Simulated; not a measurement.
# ThBr2 (MoSi2 type): from the first guess to the electronic structure

Aim: bring ThBr2 (MoSi2 type) to zero pressure, then compute its bands, density of states and charges. This structure was made by substitution into a known type, so it needn't be the compound's stable form.

Computed with an electronic-structure code (DFT PBEsol, scalar-relativistic, plane waves, PAW, unless a step's input says otherwise).

**1. The structure to begin with**

The structure is tetragonal, space group I4/mmm (No. 139). The conventional cell has a = 4.082 Å, b = 4.082 Å, c = 9.992 Å, α = 90.00°, β = 90.00°, γ = 90.00°. Th (site symmetry 4/mmm) is surrounded by 10 Br at 3.32 to 3.35 Å. Br (site symmetry 4mm) is surrounded by 5 Br at 3.29 to 3.35 Å and 5 Th at 3.32 to 3.35 Å.

Coordinates:

```
CELL_PARAMETERS angstrom
-2.04113 2.04113 4.99575
2.04113 -2.04113 4.99575
2.04113 2.04113 -4.99575
ATOMIC_POSITIONS crystal
Th 0.00000 0.00000 0.00000
Br 0.33530 0.33530 0.00000
Br 0.66470 0.66470 0.00000
```

**2. At the starting volume (PBEsol, 6×6×6 mesh)**

The input, input.yaml:

```yaml
crystal:
  lattice:
    - [-2.0411304786, 2.0411304786, 4.9957534213]
    - [2.0411304786, -2.0411304786, 4.9957534213]
    - [2.0411304786, 2.0411304786, -4.9957534213]
  atoms:
    - { symbol: Th, position: [0.0, 0.0, 0.0] }
    - { symbol: Br, position: [0.3353, 0.3353, 0.0] }
    - { symbol: Br, position: [0.6647, 0.6647, 0.0] }
basis:
  ecutwfc: 420
  ecutrho_ratio: 4
kpoints:
  mp_grid: { grid: [6, 6, 6] }
hamiltonian:
  xc: pbesol
scf:
  occupations: { method: gaussian, width: 0.05 }
output:
  forces: true
  stress: true
  eigenvalues: true
```

The run is started by

```sh
dft run input.yaml --threads 4 --pin off --max-ram 4096MiB --backend cpu --events-out ev --progress --plain --runs-dir out
```

What it wrote (excerpt; [...] marks lines left out):

```text
Warning: RAYON_NUM_THREADS=4 ignored (pool sized by the plan → 4); use --threads N
[...]
Pseudopotentials: kind: paw
Pseudopotential: Th, paw, valence charge 12, recommended cutoff 420 eV (normal), Th.paw
Pseudopotential: Br, paw, valence charge 7, recommended cutoff 420 eV (normal), Br.paw
Functional definition: PBEsol
[...]
Crystal: 3 atoms, lattice volume = 83.254 Å³
Basis set: ecut = 420 eV, 1653 PW (Γ), exchange–correlation on 80×80×80 points (8 copies of the dense FFT grid, shifted against one another)
Bands: 17, of which v1, the nominal top of the filled ones, is band 13 counted from 1 (12 counted from 0)
Symmetry: 16 space group operations
Space group: I4/mmm (ITA 139), of the structure as read, at distance tolerance 4.4e-5 Å
[...]
SCF converged after 7 iterations
Free energy (F): -18532.097144 eV
[...]
E sigma→0 (E₀):  -18532.095215 eV
Entropy (-TS):   -0.003858 eV (-1.286 meV/atom)
Fermi energy:    11.577214 eV
[...]
--- Forces (eV/Å), atoms counted from 1 ---
  atom   1  Th    -0.00000000     0.00000000    -0.00000000
  atom   2  Br     0.00000000     0.00000000     0.42267341
  atom   3  Br     0.00000000     0.00000000    -0.42267341
[...]
--- Stress (GPa, compression-positive) ---
       -8.766886      -0.000000       0.000000
       -0.000000      -8.766886       0.000000
        0.000000       0.000000      -3.430805
  P = ⅓ Tr σ = -6.9882 GPa (-69.882 kbar)
--- Band table (eV; the first three rows and the last of 30) ---
  k-point 0: bands = ["-29.6556", "-7.7864", "-7.2602", "-7.2602", "-6.5585", "-5.0912", "4.0166", "5.5439", "5.5439", "7.2843", "7.2843", "7.4557", "9.6984", "10.9506", "11.4406", "12.1518", "12.1836"]
[...]
```

Run time: 1.7 s. Hardware: 4 threads of Intel Xeon Platinum 8259CL at 2.50GHz (Skylake/Cascade Lake), shared host; peak memory 0.55 GiB.

In short: volume 27.751 Å³/atom, pressure -6.99 GPa, no gap.

**3. Shape and atoms relaxed at this volume (PBEsol, 6×6×6 mesh)**

Edit input.yaml of step 2 so:

```diff
@@ -22 +22,5 @@
   eigenvalues: true
+relax:
+  f_tol: 0.04
+  max_steps: 40
+  cell: { stress_tol: 0.4, fix: [volume] }
```

The run is started by

```sh
dft run input.yaml --threads 4 --pin off --max-ram 4096MiB --backend cpu --events-out ev --progress --plain --runs-dir out
```

What it wrote:

```text
Warning: RAYON_NUM_THREADS=4 ignored (pool sized by the plan → 4); use --threads N
Engine: dft, x86_64-unknown-linux-gnu
Pseudopotentials: kind: paw
Pseudopotential: Th, paw, valence charge 12, recommended cutoff 420 eV (normal), Th.paw
Pseudopotential: Br, paw, valence charge 7, recommended cutoff 420 eV (normal), Br.paw
Functional definition: PBEsol
  exchange = pbesol_x
  correlation = pbesol_c
Crystal: 3 atoms, lattice volume = 83.254 Å³
Basis set: ecut = 420 eV, 1653 PW (Γ), exchange–correlation on 80×80×80 points (8 copies of the dense FFT grid, shifted against one another)
Bands: 17, of which v1, the nominal top of the filled ones, is band 13 counted from 1 (12 counted from 0)
Symmetry: 16 space group operations
Space group: I4/mmm (ITA 139), of the structure as read, at distance tolerance 4.4e-5 Å
k-points: 30 of 216
Non-local potential: Th, projectors of the file, l = 0: 3, l = 1: 2, l = 2: 2, l = 3: 3
Non-local potential: Br, projectors of the file, l = 0: 2, l = 1: 2, l = 2: 2
PAW form: soft (Blöchl's): semilocal exchange-correlation on the pseudo side does not see the compensation charge
PAW frozen core: Th, regenerated for the run's functional, and the local potential with it (the file was generated under x = pbe(κ = 0.804, μ = 0.2195149727645171), c = pbe(β = 0.06672455060314922))
PAW frozen core: Br, regenerated for the run's functional, and the local potential with it (the file was generated under x = pbe(κ = 0.804, μ = 0.2195149727645171), c = pbe(β = 0.06672455060314922))
PAW one-centre angular grid: Th, 590 points (default); XC on 64 Gauss nodes
PAW one-centre angular grid: Br, 110 points (default); XC on 64 Gauss nodes
Initial density: superposition of atomic densities (neutral atoms: chi_scale 0, normalization atom), corrected by the library's trained network
Initial wavefunctions: pseudopotential atomic-orbital guess
Functional: x = pbesol(κ = 0.804, μ = 0.12345679012345678), c = pbesol(β = 0.046)
SCF iter   1: F=—  HF=-18532.115105 eV  |F-HF|=—  |Δ(HF+E_count)|=         —  Δρ=7.21e-3  dr2=8.10e-2  ethr=1.77e-3  ⟨swp⟩=6.0  Hψ=2501  notcnv=0
preconditioner: auto → Kerker (q_TF=auto, 2.247 Å⁻¹)  [metal: Δε(μ)=0.024 eV  Ē_g=10.901 eV  σ=0.050 eV  W_gap=0.27  n_scr=14 (ndim 8)  ℏωp=19.9 eV  f_vac=0.000  D(μ)=4.06/eV (n_scr^D=32)]
SCF iter   2: F=—  HF=-18532.101518 eV  |F-HF|=—  |Δ(HF+E_count)|=   1.36e-2  Δρ=3.98e-3  dr2=2.11e-2  ethr=3.12e-4  ⟨swp⟩=2.2  Hψ=964  notcnv=0  defer=1
SCF iter   3: F=—  HF=-18532.097520 eV  |F-HF|=—  |Δ(HF+E_count)|=   4.00e-3  Δρ=1.09e-3  dr2=2.30e-3  ethr=8.11e-5  ⟨swp⟩=2.5  Hψ=851  notcnv=0  defer=1
SCF iter   4: F=—  HF=-18532.097171 eV  |F-HF|=—  |Δ(HF+E_count)|=   3.49e-4  Δρ=3.49e-4  dr2=2.03e-4  ethr=8.83e-6  ⟨swp⟩=2.2  Hψ=686  notcnv=0  defer=1
SCF iter   5: F=—  HF=-18532.097144 eV  |F-HF|=—  |Δ(HF+E_count)|=   2.73e-5  Δρ=9.95e-5  dr2=1.02e-5  ethr=7.81e-7  ⟨swp⟩=2.2  Hψ=775  notcnv=0  defer=1
SCF iter   6: F=—  HF=-18532.097144 eV  |F-HF|=—  |Δ(HF+E_count)|=   2.96e-9  Δρ=2.25e-5  dr2=8.85e-7  ethr=3.91e-8  ⟨swp⟩=2.2  Hψ=842  notcnv=0  defer=1
SCF iter   7: F=-18532.097144 eV  HF=-18532.097144 eV  |F-HF|=1.08e-8  |Δ(HF+E_count)|=   1.12e-7  Δρ=6.04e-6  dr2=4.39e-8  ethr=3.85e-10  ⟨swp⟩=7.8  Hψ=2706  notcnv=0
SCF 1 converged in 7 iterations: F = -18532.097144 eV  dr2 = 4.39e-8
relax step   1: F+E_penalty+E_count = -18532.09714366 eV  Δ(F+E_penalty+E_count) = +0.000e0 eV  max|allowed force component| = 4.227e-1 eV/Å  Δτ_max = 0.0000 Å  P = -6.988 GPa  Ω = 83.254 Å³  fix = [volume]  reactions: volume -6.988 GPa  (7 SCF iters, dr2 threshold 1.00e-7 eV, accepted)
[... from here on, the SCF cycles and remarks between the steps are left out ...]
relax step   2: F+E_penalty+E_count = -18532.32560031 eV  Δ(F+E_penalty+E_count) = -2.285e-1 eV  max|allowed force component| = 2.899e-1 eV/Å  Δτ_max = 0.0868 Å  P = -7.041 GPa  Ω = 83.254 Å³  energy of the carried Pulay correction = +2.665e-16 eV  fix = [volume]  reactions: volume -7.041 GPa  (6 SCF iters, dr2 threshold 3.00e-7 eV, accepted)
relax step   3: F+E_penalty+E_count = -18532.58698122 eV  Δ(F+E_penalty+E_count) = -2.614e-1 eV  max|allowed force component| = 3.563e-2 eV/Å  Δτ_max = 0.0944 Å  P = -5.847 GPa  Ω = 83.254 Å³  energy of the carried Pulay correction = +3.135e-18 eV  fix = [volume]  reactions: volume -5.847 GPa  (6 SCF iters, dr2 threshold 3.00e-7 eV, accepted)
relax step   4: F+E_penalty+E_count = -18532.80313715 eV  Δ(F+E_penalty+E_count) = -2.162e-1 eV  max|allowed force component| = 1.853e-1 eV/Å  Δτ_max = 0.0112 Å  P = -5.354 GPa  Ω = 83.254 Å³  energy of the carried Pulay correction = +3.135e-18 eV  fix = [volume]  reactions: volume -5.354 GPa  (6 SCF iters, dr2 threshold 3.00e-7 eV, accepted)
relax step   5: F+E_penalty+E_count = -18532.96286731 eV  Δ(F+E_penalty+E_count) = -1.597e-1 eV  max|allowed force component| = 1.394e-1 eV/Å  Δτ_max = 0.0725 Å  P = -3.358 GPa  Ω = 83.254 Å³  energy of the carried Pulay correction = +6.270e-18 eV  fix = [volume]  reactions: volume -3.358 GPa  (6 SCF iters, dr2 threshold 3.00e-7 eV, accepted)
relax step   6: F+E_penalty+E_count = -18533.04238803 eV  Δ(F+E_penalty+E_count) = -7.952e-2 eV  max|allowed force component| = 3.020e-2 eV/Å  Δτ_max = 0.0054 Å  P = -2.681 GPa  Ω = 83.254 Å³  energy of the carried Pulay correction = +9.405e-18 eV  fix = [volume]  reactions: volume -2.681 GPa  (6 SCF iters, dr2 threshold 3.00e-7 eV, accepted)
relax step   7: F+E_penalty+E_count = -18533.04599921 eV  Δ(F+E_penalty+E_count) = -3.611e-3 eV  max|allowed force component| = 2.103e-2 eV/Å  Δτ_max = 0.0124 Å  P = -2.192 GPa  Ω = 83.254 Å³  energy of the carried Pulay correction = +3.135e-18 eV  fix = [volume]  reactions: volume -2.192 GPa  (4 SCF iters, dr2 threshold 3.00e-7 eV, accepted)
relax step   8: F+E_penalty+E_count = -18533.09867136 eV  Δ(F+E_penalty+E_count) = -5.267e-2 eV  max|allowed force component| = 2.174e-2 eV/Å  Δτ_max = 0.0000 Å  P = -1.419 GPa  Ω = 83.254 Å³  fix = [volume]  reactions: volume -1.419 GPa  stress off target by 1.43e0 GPa on what of the cell is left free  SCF on the basis re-selected at this cell (its energy is not comparable with the rows above)  (7 SCF iters)
relax step   9: F+E_penalty+E_count = -18533.11308203 eV  Δ(F+E_penalty+E_count) = -1.441e-2 eV  max|allowed force component| = 1.625e-2 eV/Å  Δτ_max = 0.0058 Å  P = -0.725 GPa  Ω = 83.254 Å³  energy of the carried Pulay correction = +1.504e-5 eV  fix = [volume]  reactions: volume -0.725 GPa  (6 SCF iters, dr2 threshold 3.00e-7 eV, accepted)
relax step  10: F+E_penalty+E_count = -18533.11306633 eV  Δ(F+E_penalty+E_count) = +1.571e-5 eV  max|allowed force component| = 1.623e-2 eV/Å  Δτ_max = 0.0000 Å  P = -0.725 GPa  Ω = 83.254 Å³  fix = [volume]  reactions: volume -0.725 GPa  stress off target by 3.88e-1 GPa on what of the cell is left free  SCF on the basis re-selected at this cell (its energy is not comparable with the rows above)  (4 SCF iters)
basis re-selected at this cell: Δ(F+E_penalty+E_count) = +1.571e-5 eV, ΔP = +0.001 GPa vs the last step (what re-selecting the basis moved, of the pressure what is left beyond the Pulay correction that the steps carried, after the strain that the cell walked since its last selection, with what the two solves' SCF thresholds leave and, on support functions, any second-order correction that the steps lacked; it is no measure of the basis error at this ecutwfc). This SCF's stress stands 3.88e-1 GPa from its target on what of the cell is left free (relax.cell.stress_tol is 4.00e-1 GPa) and its largest allowed force component is 1.62e-2 eV/Å (relax.f_tol is 4.00e-2 eV/Å): within both
SCF converged after 4 iterations
Free energy (F): -18533.113066 eV
Harris-Foulkes:  -18533.113066 eV  (|F-HF|=1.64e-10)
Internal energy: -18533.111764 eV  (E = F + TS)
E sigma→0 (E₀):  -18533.112415 eV
Entropy (-TS):   -0.001302 eV (-0.434 meV/atom)
Fermi energy:    11.234319 eV
--- Per-component energies (eV) ---
  E_band       = -42.743836
  E_kinetic    = 494.813221
  E_local      = -902.800417  (includes V_loc(G=0)·N_el)
  E_nonlocal   = 301.126919
  E_hartree    = 261.331404
  E_xc         = -910.241975
  E_vxc        = -387.402917  (∫ρ·V_xc dr)
  E_paw        = -16280.024239  (= ΣΔE_a)
  E_vpaw       = -71.143076  (= ΣTr[D̂ρ^β])
  E_aug_tail   = -0.000001  (compensation charges beyond the density's cutoff)
  E_ewald      = -1497.638545
  E_core_change = 0.321869  (= ΣΔE_core)
  E_smearing   = -0.001302  (= −TS)
  E_closure    = 0.000000  (closes the sum)
  Σ components = -18533.113066   (vs F -18533.113066, Δ=0.00e0)
--- Forces (eV/Å), atoms counted from 1 ---
  atom   1  Th    -0.00000000    -0.00000000    -0.00000000
  atom   2  Br    -0.00000000    -0.00000000     0.01623129
  atom   3  Br     0.00000000    -0.00000000    -0.01623129
  max |Σ_I F_I| component: 3.47e-18 eV/Å
--- Stress (GPa, compression-positive) ---
       -0.919031       0.000000       0.000000
        0.000000      -0.919031      -0.000000
        0.000000       0.000000      -0.336417
  P = ⅓ Tr σ = -0.7248 GPa (-7.248 kbar)
--- Band table (eV; the first three rows and the last of 30) ---
  k-point 0: bands = ["-29.5182", "-8.4800", "-6.8921", "-6.8921", "-6.8042", "-5.2240", "3.4868", "6.1753", "6.1753", "6.8801", "6.8801", "6.9458", "8.6473", "11.1707", "11.3401", "11.7531", "12.1366"]
  k-point 1: bands = ["-29.4800", "-8.1684", "-7.8616", "-7.2061", "-5.8404", "-5.5186", "4.1851", "5.3621", "5.4349", "6.2073", "6.3337", "6.7255", "9.9778", "11.2443", "11.8393", "11.8980", "12.1659"]
  k-point 2: bands = ["-29.4044", "-8.1894", "-7.7720", "-7.5665", "-5.8866", "-5.7365", "3.9722", "4.2339", "5.0431", "5.4931", "5.7116", "6.6346", "11.3651", "11.6708", "11.7232", "12.1323", "12.5025"]
  k-point 29: bands = ["-29.5182", "-8.5432", "-6.8925", "-6.8925", "-6.5841", "-5.4135", "4.4110", "5.4203", "6.4205", "6.4205", "6.6146", "6.6146", "8.6283", "10.7529", "11.2166", "12.1040", "12.1040"]
--- Relaxed structure (8 steps of the walk, 8 accepted, 2 SCFs on fresh bases) ---
  F+E_penalty+E_count = -18533.11306633 eV   max|allowed force component| = 1.623e-2 eV/Å   (the final SCF, on the basis selected at the relaxed cell)
  cell:  # Å, volume = 83.2535 Å³
    - [-1.7933082773733078, 1.7933082773733078, 6.471912303624451]
    - [1.7933082773733078, -1.7933082773733078, 6.471912303624451]
    - [1.7933082773733078, 1.7933082773733078, -6.471912303624451]
  atoms:
    - { symbol: Th, position: [-4.34049514078448e-19, -4.340495140784481e-19, -1.2758951857345264e-34] }
    - { symbol: Br, position: [0.3641624668478135, 0.3641624668478135, 5.154070763413801e-35] }
    - { symbol: Br, position: [0.6358375331521865, 0.6358375331521865, 4.341097908373887e-35] }
```

Wall time 16 s (4 threads of Intel Xeon Platinum 8259CL at 2.50GHz (Skylake/Cascade Lake), shared host); peak memory 0.62 GiB.

Relaxation path:

| step | energy from step 1 (meV/atom) | largest force component (eV/Å) | pressure (GPa) | volume (Å³/atom) |
| --- | --- | --- | --- | --- |
| 1 | 0.0 | 0.423 | -6.99 | 27.751 |
| 2 | -76.2 | 0.290 | -7.04 | 27.751 |
| 3 | -163.3 | 0.036 | -5.85 | 27.751 |
| 4 | -235.3 | 0.185 | -5.35 | 27.751 |
| 5 | -288.6 | 0.139 | -3.36 | 27.751 |
| 6 | -315.1 | 0.030 | -2.68 | 27.751 |
| 7 | -316.3 | 0.021 | -2.19 | 27.751 |
| 8 | -333.8 | 0.022 | -1.42 | 27.751 |
| 9 | -338.6 | 0.016 | -0.73 | 27.751 |
| 10 | -338.6 | 0.016 | -0.72 | 27.751 |

Step 1 is the start. Step 8 repeats a cell on a basis chosen anew, so the energy can jump there without a move. Step 10 repeats the geometry before it on a plane-wave basis chosen anew for the final cell, which leaves the energy as it was.

Result: volume 27.751 Å³/atom, pressure -0.72 GPa, no gap.

**4. Next volume: 27.617 Å³/atom, shape and atoms relaxed (PBEsol, 6×6×6 mesh)**

The input, input.yaml:

```yaml
crystal:
  lattice:
    - [-1.7904150843, 1.7904150843, 6.4614709914]
    - [1.7904150843, -1.7904150843, 6.4614709914]
    - [1.7904150843, 1.7904150843, -6.4614709914]
  atoms:
    - { symbol: Th, position: [0.0, 0.0, 0.0] }
    - { symbol: Br, position: [0.3641624668, 0.3641624668, 0.0] }
    - { symbol: Br, position: [0.6358375332, 0.6358375332, 0.0] }
basis:
  ecutwfc: 420
  ecutrho_ratio: 4
kpoints:
  mp_grid: { grid: [6, 6, 6] }
hamiltonian:
  xc: pbesol
scf:
  occupations: { method: gaussian, width: 0.05 }
output:
  forces: true
  stress: true
  eigenvalues: true
relax:
  f_tol: 0.01
  max_steps: 40
  cell: { stress_tol: 0.1, fix: [volume] }
```

The run is started by

```sh
dft run input.yaml --threads 4 --pin off --max-ram 4096MiB --backend cpu --events-out ev --progress --plain --runs-dir out
```

What it wrote (excerpt; [...] marks lines left out):

```text
Warning: RAYON_NUM_THREADS=4 ignored (pool sized by the plan → 4); use --threads N
[...]
Pseudopotentials: kind: paw
Pseudopotential: Th, paw, valence charge 12, recommended cutoff 420 eV (normal), Th.paw
Pseudopotential: Br, paw, valence charge 7, recommended cutoff 420 eV (normal), Br.paw
Functional definition: PBEsol
[...]
Crystal: 3 atoms, lattice volume = 82.851 Å³
[...]
  cell:  # Å, volume = 82.8512 Å³
    - [-1.786157967750389, 1.786157967750389, 6.492308146754137]
    - [1.786157967750389, -1.786157967750389, 6.492308146754137]
    - [1.786157967750389, 1.786157967750389, -6.492308146754137]
  atoms:
    - { symbol: Th, position: [-5.593164848110398e-21, -5.5931648481104e-21, 0.0] }
    - { symbol: Br, position: [0.3640703331364545, 0.3640703331364545, -1.8182532952649895e-36] }
    - { symbol: Br, position: [0.6359296668635457, 0.6359296668635457, -3.175983064508669e-36] }
```

Wall time 4 s (4 threads of Intel Xeon Platinum 8259CL at 2.50GHz (Skylake/Cascade Lake), shared host); peak memory 0.56 GiB.

How the relaxation went:

| step | energy from step 1 (meV/atom) | largest force component (eV/Å) | pressure (GPa) | volume (Å³/atom) |
| --- | --- | --- | --- | --- |
| 1 | 0.0 | 0.013 | -0.41 | 27.617 |
| 2 | -0.2 | 0.009 | -0.30 | 27.617 |
| 3 | -0.2 | 0.009 | -0.30 | 27.617 |

Step 1 is the start. Step 3 repeats the geometry before it on a plane-wave basis chosen anew for the final cell, which leaves the energy as it was. The run keeps the 16 symmetry operations that it found, so it can't reach a distortion that breaks them.

Read off: volume 27.617 Å³/atom, pressure -0.30 GPa, no gap.

**5. The same volume on a finer mesh, shape and atoms relaxed**

The input, input.yaml:

```yaml
crystal:
  lattice:
    - [-1.7861579678, 1.7861579678, 6.4923081468]
    - [1.7861579678, -1.7861579678, 6.4923081468]
    - [1.7861579678, 1.7861579678, -6.4923081468]
  atoms:
    - { symbol: Th, position: [0.0, 0.0, 0.0] }
    - { symbol: Br, position: [0.3640703331, 0.3640703331, 0.0] }
    - { symbol: Br, position: [0.6359296669, 0.6359296669, 0.0] }
basis:
  ecutwfc: 420
  ecutrho_ratio: 4
kpoints:
  mp_grid: { grid: [12, 12, 12] }
hamiltonian:
  xc: pbesol
scf:
  occupations: { method: gaussian, width: 0.05 }
output:
  forces: true
  stress: true
  eigenvalues: true
relax:
  f_tol: 0.01
  max_steps: 40
  cell: { stress_tol: 0.1, fix: [volume] }
```

The run is started by

```sh
dft run input.yaml --threads 4 --pin off --max-ram 4096MiB --backend cpu --events-out ev --progress --plain --runs-dir out
```

What it wrote (excerpt; [...] marks lines left out):

```text
Warning: RAYON_NUM_THREADS=4 ignored (pool sized by the plan → 4); use --threads N
[...]
Pseudopotentials: kind: paw
Pseudopotential: Th, paw, valence charge 12, recommended cutoff 420 eV (normal), Th.paw
Pseudopotential: Br, paw, valence charge 7, recommended cutoff 420 eV (normal), Br.paw
Functional definition: PBEsol
[...]
Crystal: 3 atoms, lattice volume = 82.851 Å³
[...]
  cell:  # Å, volume = 82.8512 Å³
    - [-1.804489271333099, 1.804489271333099, 6.361071052859741]
    - [1.804489271333099, -1.804489271333099, 6.361071052859741]
    - [1.804489271333099, 1.804489271333099, -6.361071052859741]
  atoms:
    - { symbol: Th, position: [2.671967252250398e-19, 2.6719672522503986e-19, 5.61590033348049e-35] }
    - { symbol: Br, position: [0.36488915198888344, 0.36488915198888344, -2.1694644724370777e-35] }
    - { symbol: Br, position: [0.6351108480111165, 0.6351108480111165, -4.0052339360410425e-35] }
```

It took 20 s on 4 threads of Intel Xeon Platinum 8259CL at 2.50GHz (Skylake/Cascade Lake), shared host; peak memory 0.69 GiB.

Step by step:

| step | energy from step 1 (meV/atom) | largest force component (eV/Å) | pressure (GPa) | volume (Å³/atom) |
| --- | --- | --- | --- | --- |
| 1 | 0.0 | 0.108 | 0.01 | 27.617 |
| 2 | -3.3 | 0.050 | 0.07 | 27.617 |
| 3 | -3.6 | 0.001 | -0.32 | 27.617 |
| 4 | -3.6 | 0.001 | -0.32 | 27.617 |

Step 1 is the start. Step 4 repeats the geometry before it on a plane-wave basis chosen anew for the final cell, which leaves the energy as it was.

Result: volume 27.617 Å³/atom, pressure -0.32 GPa, a metal on this mesh.

[end of part 1 of 2]
